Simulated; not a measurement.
# Cu3Sn2: the cost of one run

Program: an electronic-structure code. Level of theory: DFT PBE, scalar-relativistic, plane waves, PAW. These are calculated values, not measurements.

2 further runs of the same task are left out: 1 that didn't finish, 1 set aside as unsound or not needed.

### Step 1. The starting structure

Symmetry: C2/m, No. 12, monoclinic system. Conventional cell: a = 4.310 Å, b = 4.070 Å, c = 10.930 Å, α = 90.00°, β = 99.76°, γ = 90.00°. Around Cu (site symmetry m) lie 8 Cu at 2.96 to 3.09 Å and 4 Sn at 2.96 to 3.09 Å. Cu (site symmetry 2/m) has 4 Cu at 2.96 Å and 8 Sn at 2.96 to 3.09 Å as nearest neighbours. Sn (site symmetry m) is surrounded by 4 Sn at 2.96 Å and 8 Cu at 2.96 to 3.09 Å.

Structure file:

```
CELL_PARAMETERS angstrom
2.15512 -2.03481 0.00000
2.15512 2.03481 0.00000
-1.85359 0.00000 10.77137
ATOMIC_POSITIONS crystal
Cu 0.80000 0.80000 0.60000
Cu 0.20000 0.20000 0.40000
Cu 0.00000 0.00000 0.00000
Sn 0.60000 0.60000 0.20000
Sn 0.40000 0.40000 0.80000
```

The start is an ordering of an alloy on its end members' structure types: elements ordered on the sites of the Sn type, Cu/Sn on Sn (C2/m, No. 12).

### Step 2. Probe: one point on a coarse mesh

input.yaml

```yaml
crystal:
  lattice:
    - [2.155118, -2.03481412, 0.0]
    - [2.155118, 2.03481412, 0.0]
    - [-1.85359095, 0.0, 10.77137047]
  atoms:
    - { symbol: Cu, position: [0.8, 0.8, 0.6] }
    - { symbol: Cu, position: [0.2, 0.2, 0.4] }
    - { symbol: Cu, position: [0.0, 0.0, 0.0] }
    - { symbol: Sn, position: [0.6, 0.6, 0.2] }
    - { symbol: Sn, position: [0.4, 0.4, 0.8] }
basis:
  ecutwfc: 420
kpoints:
  mp_grid: { grid: [6, 6, 2] }
hamiltonian:
  xc: pbe
scf:
  occupations: { method: gaussian, width: 0.1 }
  lower_state_search: "off"
output:
  forces: true
  stress: true
  eigenvalues: true
```

On the command line:

```console
> dft run input.yaml --threads 1 --pin off --max-ram 2560MiB --backend cpu --events-out ev --progress --plain --runs-dir out
```

**Question.** How long does this run take on 1 thread of Intel Xeon 6975P-C (Granite Rapids), shared host, and how much memory does it need?

About 3.6 s, with a peak of 0.43 GiB.
